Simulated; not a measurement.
# ZnSb3: a trial structure relaxed, part 2 of 3

Where does ZnSb3 go from the start given, ReO3 type (Pm-3m, No. 221)?

DFT PBE, scalar-relativistic, plane waves, PAW. Earlier steps stand in the parts before.

## Step 4: Full relaxation (candidate A)

Input file input.yaml:

```yaml
crystal:
  lattice:
    - [5.327109228, 0.0, 0.0]
    - [0.0, 5.327109228, 0.0]
    - [0.0, 0.0, 5.327109228]
  atoms:
    - { symbol: Zn, position: [0.0, 0.0, 0.0] }
    - { symbol: Sb, position: [0.5, 0.0, 0.0] }
    - { symbol: Sb, position: [0.0, 0.5, 0.0] }
    - { symbol: Sb, position: [0.0, 0.0, 0.5] }
basis:
  ecutwfc: 420
kpoints:
  mp_grid: { grid: [10, 10, 10] }
hamiltonian:
  xc: pbe
scf:
  occupations: { method: gaussian, width: 0.1 }
output:
  forces: true
  stress: true
  eigenvalues: true
  write_density: true
  write_potential: true
  elf: true
  volumetric_format: npy
relax:
  adjacent_minimum: "off"
  f_tol: 0.01
  max_steps: 80
  cell: { stress_tol: 0.05 }
```

Started as:

```bash
dft run input.yaml --threads 1 --pin off --max-ram 2560MiB --backend cpu --events-out ev --progress --plain --runs-dir out
```

Standard output:

```text
Warning: RAYON_NUM_THREADS=1 ignored (pool sized by the plan → 1); use --threads N
Engine: dft, x86_64-unknown-linux-gnu
Pseudopotentials: kind: paw
Pseudopotential: Zn, paw, valence charge 12, recommended cutoff 420 eV (normal), Zn.paw
Pseudopotential: Sb, paw, valence charge 15, recommended cutoff 420 eV (normal), Sb.paw
Functional definition: PBE
  parameter kappa = 0.804
  parameter beta = 0.06672455060314922
  exchange = pbe_x(kappa = kappa, mu = beta*pi^2/3)
  correlation = pbe_c(beta = beta)
Crystal: 4 atoms, lattice volume = 151.173 Å³
Basis set: ecut = 420 eV, 2945 PW (Γ), exchange–correlation on 72×72×72 points (8 copies of the dense FFT grid, shifted against one another)
Bands: 35, of which v1, the nominal top of the filled ones, is band 29 counted from 1 (28 counted from 0)
Symmetry: 48 space group operations
Space group: Pm-3m (ITA 221), of the structure as read, at distance tolerance 5.3e-5 Å
k-points: 56 of 1000
Non-local potential: Zn, projectors of the file, l = 0: 2, l = 1: 2, l = 2: 3, l = 3: 1
Non-local potential: Sb, projectors of the file, l = 0: 2, l = 1: 2, l = 2: 2, l = 3: 2
PAW form: soft (Blöchl's): semilocal exchange-correlation on the pseudo side does not see the compensation charge
PAW one-centre angular grid: Zn, 590 points (default); XC on 64 Gauss nodes
PAW one-centre angular grid: Sb, 590 points (default); XC on 64 Gauss nodes
Initial density: superposition of atomic densities (neutral atoms: chi_scale 0, normalization atom), corrected by the library's trained network
Initial wavefunctions: pseudopotential atomic-orbital guess
Functional: x = pbe(κ = 0.804, μ = 0.2195149727645171), c = pbe(β = 0.06672455060314922)
SCF iter   1: F=—  HF=-22769.693203 eV  |F-HF|=—  |Δ(HF+E_count)|=         —  Δρ=1.09e-3  dr2=1.31e-3  ethr=1.77e-3  ⟨swp⟩=8.3  Hψ=8997  notcnv=0
preconditioner: auto → LDOS  [metal: Δε(μ)=0.031 eV  Ē_g=8.430 eV  σ=0.100 eV  W_gap=0.17  n_scr=26 (ndim 8)  ℏωp=15.7 eV  f_vac=0.157  D(μ)=3.53/eV (n_scr^D=26)  β→1.0]
SCF iter   2: F=—  HF=-22769.692777 eV  |F-HF|=—  |Δ(HF+E_count)|=   4.26e-4  Δρ=1.19e-3  dr2=1.14e-3  ethr=2.30e-6  ⟨swp⟩=2.3  Hψ=4167  notcnv=0  defer=17
SCF iter   3: F=—  HF=-22769.692396 eV  |F-HF|=—  |Δ(HF+E_count)|=   3.81e-4  Δρ=5.29e-4  dr2=3.35e-4  ethr=2.00e-6  ⟨swp⟩=3.0  Hψ=3664  notcnv=0  defer=17
SCF iter   4: F=—  HF=-22769.692262 eV  |F-HF|=—  |Δ(HF+E_count)|=   1.34e-4  Δρ=1.25e-4  dr2=1.76e-5  ethr=5.88e-7  ⟨swp⟩=2.0  Hψ=2574  notcnv=0  defer=17
SCF iter   5: F=—  HF=-22769.692219 eV  |F-HF|=—  |Δ(HF+E_count)|=   4.24e-5  Δρ=4.20e-5  dr2=1.92e-6  ethr=3.10e-8  ⟨swp⟩=2.0  Hψ=3472  notcnv=0  defer=17
SCF iter   6: F=-22769.692219 eV  HF=-22769.692219 eV  |F-HF|=1.83e-8  |Δ(HF+E_count)|=   2.19e-9  Δρ=5.71e-6  dr2=4.57e-8  ethr=1.75e-10  ⟨swp⟩=12.0  Hψ=14634  notcnv=0
SCF 1 converged in 6 iterations: F = -22769.692219 eV  dr2 = 4.57e-8
relax step   1: F+E_penalty+E_count = -22769.69221926 eV  Δ(F+E_penalty+E_count) = +0.000e0 eV  max|allowed force component| = 4.654e-29 eV/Å  Δτ_max = 0.0000 Å  P = -0.420 GPa  Ω = 151.173 Å³  (6 SCF iters, dr2 threshold 1.00e-7 eV, accepted)
Crystal: 4 atoms, lattice volume = 148.913 Å³
Initial density: handed on by an earlier stage of this run
Initial wavefunctions: those handed on with the density
iter 1 solved again at ethr=4.17e-7 eV; its pass at ethr=3.10e-3 eV (dr2=2.38e-4 eV) is discarded
SCF iter   1: F=—  HF=-22769.695330 eV  |F-HF|=—  |Δ(HF+E_count)|=         —  Δρ=3.81e-4  dr2=2.27e-4  ethr=4.17e-7  ⟨swp⟩=2.3  Hψ=10657  notcnv=0
preconditioner: auto → LDOS  [metal: Δε(μ)=0.025 eV  Ē_g=8.466 eV  σ=0.100 eV  W_gap=0.14  n_scr=26 (ndim 8)  ℏωp=15.8 eV  f_vac=0.152  D(μ)=3.47/eV (n_scr^D=26)  β→1.0]
SCF iter   2: F=—  HF=-22769.695287 eV  |F-HF|=—  |Δ(HF+E_count)|=   4.23e-5  Δρ=4.32e-4  dr2=1.46e-4  ethr=3.98e-7  ⟨swp⟩=2.0  Hψ=2716  notcnv=0
SCF iter   3: F=—  HF=-22769.695243 eV  |F-HF|=—  |Δ(HF+E_count)|=   4.42e-5  Δρ=2.00e-4  dr2=3.39e-5  ethr=2.57e-7  ⟨swp⟩=2.0  Hψ=2655  notcnv=0
SCF iter   4: F=—  HF=-22769.695225 eV  |F-HF|=—  |Δ(HF+E_count)|=   1.84e-5  Δρ=4.35e-5  dr2=1.74e-6  ethr=5.95e-8  ⟨swp⟩=2.0  Hψ=2413  notcnv=0
SCF iter   5: F=-22769.695224 eV  HF=-22769.695224 eV  |F-HF|=1.28e-8  |Δ(HF+E_count)|=   7.20e-7  Δρ=4.41e-6  dr2=2.21e-8  ethr=7.02e-10  ⟨swp⟩=11.2  Hψ=15993  notcnv=0
SCF 2 converged in 5 iterations: F = -22769.695224 eV  dr2 = 2.21e-8
relax step   2: F+E_penalty+E_count = -22769.69522399 eV  Δ(F+E_penalty+E_count) = -3.005e-3 eV  max|allowed force component| = 1.262e-29 eV/Å  Δτ_max = 0.0000 Å  P = +0.068 GPa  Ω = 148.913 Å³  energy of the carried Pulay correction = +4.787e-4 eV  (5 SCF iters, dr2 threshold 4.00e-7 eV, accepted)
Crystal: 4 atoms, lattice volume = 149.225 Å³
iter 1 solved again at ethr=3.01e-8 eV; its pass at ethr=3.10e-3 eV (dr2=1.72e-5 eV) is discarded
SCF iter   1: F=—  HF=-22769.695264 eV  |F-HF|=—  |Δ(HF+E_count)|=         —  Δρ=5.14e-5  dr2=4.10e-6  ethr=3.01e-8  ⟨swp⟩=3.0  Hψ=10333  notcnv=0
preconditioner: auto → LDOS  [metal: Δε(μ)=0.025 eV  Ē_g=8.460 eV  σ=0.100 eV  W_gap=0.14  n_scr=26 (ndim 8)  ℏωp=15.8 eV  f_vac=0.152  D(μ)=3.48/eV (n_scr^D=26)  β→1.0]
SCF iter   2: F=—  HF=-22769.695223 eV  |F-HF|=—  |Δ(HF+E_count)|=   4.06e-5  Δρ=5.53e-5  dr2=2.39e-6  ethr=7.19e-9  ⟨swp⟩=2.0  Hψ=2716  notcnv=0
SCF iter   3: F=—  HF=-22769.695222 eV  |F-HF|=—  |Δ(HF+E_count)|=   8.51e-7  Δρ=2.04e-5  dr2=3.59e-7  ethr=4.19e-9  ⟨swp⟩=2.0  Hψ=2605  notcnv=0
SCF iter   4: F=—  HF=-22769.695222 eV  |F-HF|=—  |Δ(HF+E_count)|=   1.69e-7  Δρ=3.84e-6  dr2=1.91e-8  ethr=6.29e-10  ⟨swp⟩=2.0  Hψ=2383  notcnv=0
SCF iter   5: F=-22769.695222 eV  HF=-22769.695222 eV  |F-HF|=1.46e-11  |Δ(HF+E_count)|=   2.42e-9  Δρ=4.50e-7  dr2=4.27e-10  ethr=2.04e-11  ⟨swp⟩=8.2  Hψ=10795  notcnv=0
SCF 3 converged in 5 iterations: F = -22769.695222 eV  dr2 = 4.27e-10
relax step   3: F+E_penalty+E_count = -22769.69522230 eV  Δ(F+E_penalty+E_count) = +1.688e-6 eV  max|allowed force component| = 5.995e-29 eV/Å  Δτ_max = 0.0000 Å  P = -0.002 GPa  Ω = 149.225 Å³  energy of the carried Pulay correction = +4.122e-4 eV  (5 SCF iters, dr2 threshold 1.16e-8 eV, accepted)
Initial wavefunctions: pseudopotential atomic-orbital guess (no wavefunctions were taken with the density)
iter 1 solved again at ethr=8.26e-7 eV; its pass at ethr=3.10e-3 eV (dr2=4.71e-4 eV) is discarded
SCF iter   1: F=—  HF=-22769.694858 eV  |F-HF|=—  |Δ(HF+E_count)|=         —  Δρ=1.23e-5  dr2=4.79e-8  ethr=8.26e-7  ⟨swp⟩=3.0  Hψ=13392  notcnv=0
eigensolver tolerance schedule: the retry pair's looser diagonalisation over-reported the residual by 9839.19 of it (diagonalisation noise at an unbounded share of the residual, at the tolerance the schedule requests for it); recorded, not acted on — ethr = c·dr2/N_el stays at c = 1.0e-1
SCF iter   2: F=—  HF=-22769.694816 eV  |F-HF|=—  |Δ(HF+E_count)|=   4.21e-5  Δρ=2.37e-5  dr2=5.27e-7  ethr=8.40e-11  ⟨swp⟩=3.7  Hψ=4432  notcnv=0
SCF iter   3: F=—  HF=-22769.694816 eV  |F-HF|=—  |Δ(HF+E_count)|=   2.19e-7  Δρ=1.14e-5  dr2=9.78e-8  ethr=8.40e-11  ⟨swp⟩=3.0  Hψ=3043  notcnv=0
SCF iter   4: F=—  HF=-22769.694816 eV  |F-HF|=—  |Δ(HF+E_count)|=   4.86e-8  Δρ=1.59e-6  dr2=1.87e-9  ethr=8.40e-11  ⟨swp⟩=2.0  Hψ=2581  notcnv=0
SCF iter   5: F=—  HF=-22769.694816 eV  |F-HF|=—  |Δ(HF+E_count)|=  3.64e-10  Δρ=3.11e-7  dr2=1.21e-10  ethr=3.29e-12  ⟨swp⟩=2.6  Hψ=2912  notcnv=0
SCF iter   6: F=-22769.694816 eV  HF=-22769.694816 eV  |F-HF|=7.28e-12  |Δ(HF+E_count)|=  3.64e-11  Δρ=4.02e-8  dr2=3.03e-12  ethr=1.00e-12  ⟨swp⟩=7.3  Hψ=10166  notcnv=0
SCF 4 converged in 6 iterations: F = -22769.694816 eV  dr2 = 3.03e-12
relax step   4: F+E_penalty+E_count = -22769.69481559 eV  Δ(F+E_penalty+E_count) = +4.067e-4 eV  max|allowed force component| = 4.339e-29 eV/Å  Δτ_max = 0.0000 Å  P = -0.000 GPa  Ω = 149.225 Å³  stress off target by 3.38e-4 GPa  SCF on the basis re-selected at this cell (its energy is not comparable with the rows above)  (6 SCF iters)
basis re-selected at this cell: Δ(F+E_penalty+E_count) = +4.067e-4 eV, ΔP = +0.001 GPa vs the last step (what re-selecting the basis moved, of the pressure what is left beyond the Pulay correction that the steps carried, after the strain that the cell walked since its last selection, with what the two solves' SCF thresholds leave and, on support functions, any second-order correction that the steps lacked; it is no measure of the basis error at this ecutwfc). This SCF's stress stands 3.38e-4 GPa from its target on what of the cell is left free (relax.cell.stress_tol is 5.00e-2 GPa) and its largest allowed force component is 4.34e-29 eV/Å (relax.f_tol is 1.00e-2 eV/Å): within both
SCF converged after 6 iterations
Free energy (F): -22769.694816 eV
Harris-Foulkes:  -22769.694816 eV  (|F-HF|=7.28e-12)
Internal energy: -22769.677401 eV  (E = F + TS)
E sigma→0 (E₀):  -22769.686108 eV
Entropy (-TS):   -0.017415 eV (-4.354 meV/atom)
Fermi energy:    5.665040 eV
--- Per-component energies (eV) ---
  E_band       = -705.948916
  E_kinetic    = 746.873382
  E_local      = -8561.412477  (includes V_loc(G=0)·N_el)
  E_nonlocal   = 1694.537822
  E_hartree    = 3809.781764
  E_xc         = -549.863295
  E_vxc        = -336.810116  (∫ρ·V_xc dr)
  E_paw        = -15547.242811  (= ΣΔE_a)
  E_vpaw       = -1868.700784  (= ΣTr[D̂ρ^β])
  E_aug_tail   = -0.000367  (compensation charges beyond the density's cutoff)
  E_ewald      = -4362.351419
  E_smearing   = -0.017415  (= −TS)
  E_closure    = 0.000000  (closes the sum)
  Σ components = -22769.694816   (vs F -22769.694816, Δ=0.00e0)
--- Forces (eV/Å), atoms counted from 1 ---
  atom   1  Zn     0.00000000    -0.00000000     0.00000000
  atom   2  Sb     0.00000000    -0.00000000     0.00000000
  atom   3  Sb     0.00000000     0.00000000     0.00000000
  atom   4  Sb     0.00000000    -0.00000000    -0.00000000
  max |Σ_I F_I| component: 1.29e-28 eV/Å
--- Stress (GPa, compression-positive) ---
       -0.000338      -0.000000      -0.000000
       -0.000000      -0.000338      -0.000000
       -0.000000      -0.000000      -0.000338
  P = ⅓ Tr σ = -0.0003 GPa (-0.003 kbar)
--- Band table (eV; the first three rows and the last of 56) ---
  k-point 0: bands = ["-23.4677", "-23.4454", "-23.4454", "-23.4326", "-23.4326", "-23.4326", "-23.4045", "-23.4045", "-23.4006", "-23.4006", "-23.4006", "-23.3981", "-23.3981", "-23.3981", "-23.3882", "-5.4124", "-3.2281", "-3.2281", "-1.9884", "-1.9884", "-1.9884", "-0.9207", "-0.9207", "1.8442", "1.8442", "1.8442", "4.9921", "6.1339", "6.1339", "6.1339", "6.8783", "6.8783", "6.8783", "10.3902", "11.0556"]
  k-point 1: bands = ["-23.4671", "-23.4457", "-23.4454", "-23.4326", "-23.4318", "-23.4318", "-23.4045", "-23.4041", "-23.4006", "-23.4006", "-23.4006", "-23.3989", "-23.3989", "-23.3981", "-23.3885", "-5.3734", "-3.2407", "-3.2259", "-1.9911", "-1.9911", "-1.9884", "-1.0954", "-0.9176", "1.8798", "1.8798", "1.9838", "5.1000", "6.0441", "6.0635", "6.0635", "6.7726", "6.7990", "6.7990", "10.6072", "11.0878"]
  k-point 2: bands = ["-23.4656", "-23.4466", "-23.4454", "-23.4325", "-23.4293", "-23.4293", "-23.4045", "-23.4031", "-23.4015", "-23.4015", "-23.4007", "-23.4005", "-23.4005", "-23.3981", "-23.3895", "-5.2614", "-3.2839", "-3.2202", "-1.9981", "-1.9981", "-1.9883", "-1.4860", "-0.9094", "1.9785", "1.9785", "2.2860", "5.2485", "5.8249", "5.8249", "5.8300", "6.6860", "6.6860", "6.7542", "10.9531", "11.1794"]
  k-point 55: bands = ["-23.4523", "-23.4523", "-23.4523", "-23.4180", "-23.4180", "-23.4180", "-23.4163", "-23.4163", "-23.4163", "-23.4068", "-23.3982", "-23.3982", "-23.3925", "-23.3925", "-23.3925", "-3.3339", "-3.3339", "-3.3339", "-2.2718", "-2.2718", "-2.0519", "-2.0519", "-2.0519", "-1.5019", "3.1129", "3.1129", "3.1129", "7.5851", "7.5851", "8.1775", "8.1775", "8.1775", "8.7340", "10.2733", "10.2733"]
--- Relaxed structure (3 steps of the walk, 3 accepted, 1 SCFs on fresh bases) ---
  F+E_penalty+E_count = -22769.69481559 eV   max|allowed force component| = 4.339e-29 eV/Å   (the final SCF, on the basis selected at the relaxed cell)
  cell:  # Å, volume = 149.2254 Å³
    - [5.304131366720925, -4.49383653690355e-34, -3.851859888774472e-34]
    - [-4.49383653690355e-34, 5.304131366720925, 0.0]
    - [-3.851859888774472e-34, 0.0, 5.304131366720925]
  atoms:
    - { symbol: Zn, position: [-2.072207298338651e-47, 3.9902834753132703e-47, 1.3015516915184916e-47] }
    - { symbol: Sb, position: [0.49999999999999994, 1.1183382099967765e-46, 4.794939889905399e-48] }
    - { symbol: Sb, position: [6.354230821773186e-47, 0.49999999999999994, -6.85027206062364e-49] }
    - { symbol: Sb, position: [1.695601932082489e-47, 2.688731783794778e-47, 0.49999999999999994] }
```

Run time: 37 s. Hardware: 1 thread of Intel Xeon 6975P-C (Granite Rapids), shared host; peak memory 0.58 GiB.

Relaxation path:

| step | energy from step 1 (eV/cell) | largest force component (eV/Å) | pressure (GPa) | volume (Å³) |
| --- | --- | --- | --- | --- |
| 1 | 0.0000 | 0.0000 | -0.42 | 151.17 |
| 2 | -0.0030 | 0.0000 | 0.07 | 148.91 |
| 3 | -0.0030 | 0.0000 | 0.00 | 149.23 |
| 4 | -0.0026 | 0.0000 | 0.00 | 149.23 |

Step 1 is the start. Step 4 repeats the geometry before it on a plane-wave basis chosen anew for that cell, so its energy need not be comparable with the rows above.

|  | before | after | change |
| --- | --- | --- | --- |
| a (Å) | 5.327 | 5.304 | -0.4 % |
| b (Å) | 5.327 | 5.304 | -0.4 % |
| c (Å) | 5.327 | 5.304 | -0.4 % |
| volume (Å³/atom) | 37.79 | 37.31 | -1.3 % |
| shortest distance (Å) | 2.664 | 2.652 | -0.4 % |
| space group (0.01 Å) | Pm-3m | Pm-3m | same |

The run keeps the 48 symmetry operations of the start, so it could not have lowered the symmetry.

Density in a lattice plane of the grid's cell (edges 5.30 and 5.30 Å, at 0.000 of the third edge), which holds Zn and Sb.

Ten even steps from ' ' (0.02 e/Å³) to '@' (45.69 e/Å³):
```
==--                ..::--::..                --
                        ..                      
                                                
                                                
                                                
                                                
                                                
..                                              
--::..                                      ..::
==--..                                      ..--
--::..                                      ..::
..                                              
                                                
                                                
                                                
                                                
                                                
                        ..                      
==--                ..::--::..                --
@@++..              ..--==--..              ..++
```
Columns run along the first of these edges and rows up along the second, over one cell in 24 and 20 even steps from the bottom left corner. Atoms in the plane (fractional): Zn at (1.00, 0.00), Sb at (0.50, 0.00), Sb at (0.00, 0.50).

ELF in the same plane.

Values, 12 rows by 12 columns:
```
0.02 0.10 0.23 0.43 0.38 0.18 0.05 0.18 0.38 0.43 0.23 0.10
0.22 0.23 0.26 0.36 0.47 0.40 0.36 0.40 0.47 0.36 0.26 0.23
0.43 0.43 0.36 0.28 0.38 0.54 0.56 0.54 0.38 0.28 0.36 0.43
0.36 0.38 0.47 0.38 0.23 0.29 0.38 0.29 0.23 0.38 0.47 0.38
0.04 0.18 0.40 0.54 0.29 0.12 0.10 0.12 0.29 0.54 0.40 0.18
0.00 0.05 0.36 0.56 0.38 0.10 0.06 0.10 0.38 0.56 0.36 0.05
0.04 0.18 0.40 0.54 0.29 0.12 0.10 0.12 0.29 0.54 0.40 0.18
0.36 0.38 0.47 0.38 0.23 0.29 0.38 0.29 0.23 0.38 0.47 0.38
0.43 0.43 0.36 0.28 0.38 0.54 0.56 0.54 0.38 0.28 0.36 0.43
0.22 0.23 0.26 0.36 0.47 0.40 0.36 0.40 0.47 0.36 0.26 0.23
0.02 0.10 0.23 0.43 0.38 0.18 0.05 0.18 0.38 0.43 0.23 0.10
0.00 0.02 0.22 0.43 0.36 0.04 0.00 0.04 0.36 0.43 0.22 0.02
```
Columns run along the first of these edges and rows up along the second, over one cell in 12 and 12 even steps from the bottom left corner. Atoms in the plane (fractional): Zn at (1.00, 0.00), Sb at (0.50, 0.00), Sb at (0.00, 0.50).

Both are smooth fields of the valence electrons: close to the nuclei they are not physical.

Maxima of ELF outside the ion cores: 0.59 beside Sb, off the lines to its neighbours, 1.4 Å from Sb; 0.46 on the Sb–Zn line, 1.3 Å from Sb.

## Step 5: Stability test: the unmoved cell on a coarse mesh (candidate A)

Input file input.yaml:

```yaml
crystal:
  lattice:
    - [-5.3041313667, 0.0, 0.0]
    - [0.0, 0.0, -5.3041313667]
    - [0.0, -10.6082627334, 0.0]
  atoms:
    - { symbol: Zn, position: [1.0, 1.0, 1.0] }
    - { symbol: Zn, position: [1.0, 1.0, 0.5] }
    - { symbol: Sb, position: [0.5, 1.0, 1.0] }
    - { symbol: Sb, position: [0.5, 1.0, 0.5] }
    - { symbol: Sb, position: [1.0, 1.0, 0.75] }
    - { symbol: Sb, position: [1.0, 1.0, 0.25] }
    - { symbol: Sb, position: [1.0, 0.5, 1.0] }
    - { symbol: Sb, position: [1.0, 0.5, 0.5] }
basis:
  ecutwfc: 420
kpoints:
  mp_grid: { grid: [4, 4, 2] }
hamiltonian:
  xc: pbe
scf:
  occupations: { method: gaussian, width: 0.1 }
output:
  forces: true
  stress: true
  eigenvalues: true
```

Started as:

```bash
dft run input.yaml --threads 1 --pin off --max-ram 2560MiB --backend cpu --events-out ev --progress --plain --runs-dir out
```

Standard output (excerpt; [...] marks lines left out):

```text
[...]
SCF converged after 7 iterations
Free energy (F): -45539.258589 eV
[...]
E sigma→0 (E₀):  -45539.236916 eV
Entropy (-TS):   -0.043345 eV (-5.418 meV/atom)
Fermi energy:    5.600328 eV
[...]
--- Forces (eV/Å), atoms counted from 1 ---
  atom   1  Zn    -0.00000000     0.00000000     0.00000000
  atom   2  Zn    -0.00000000     0.00000000    -0.00000000
  atom   3  Sb    -0.00000000     0.00000000     0.00000000
[...]
  atom   5  Sb     0.00000000     0.00000000     0.00000000
  atom   6  Sb     0.00000000     0.00000000     0.00000000
  atom   7  Sb     0.00000000     0.00000000     0.00000000
  atom   8  Sb     0.00000000     0.00000000    -0.00000000
[...]
--- Stress (GPa, compression-positive) ---
        0.476953       0.000000       0.000000
        0.000000       0.476954       0.000000
        0.000000       0.000000       0.476953
  P = ⅓ Tr σ = 0.4770 GPa (4.770 kbar)
--- Band table (eV; the first three rows and the last of 12) ---
[...]
```

It took 7.2 s on 1 thread of Intel Xeon 6975P-C (Granite Rapids), shared host; peak memory 0.61 GiB.

The cell is 2 times the relaxed one, so that distortions of longer period can show.

(Part 2 of 3 ends here.)
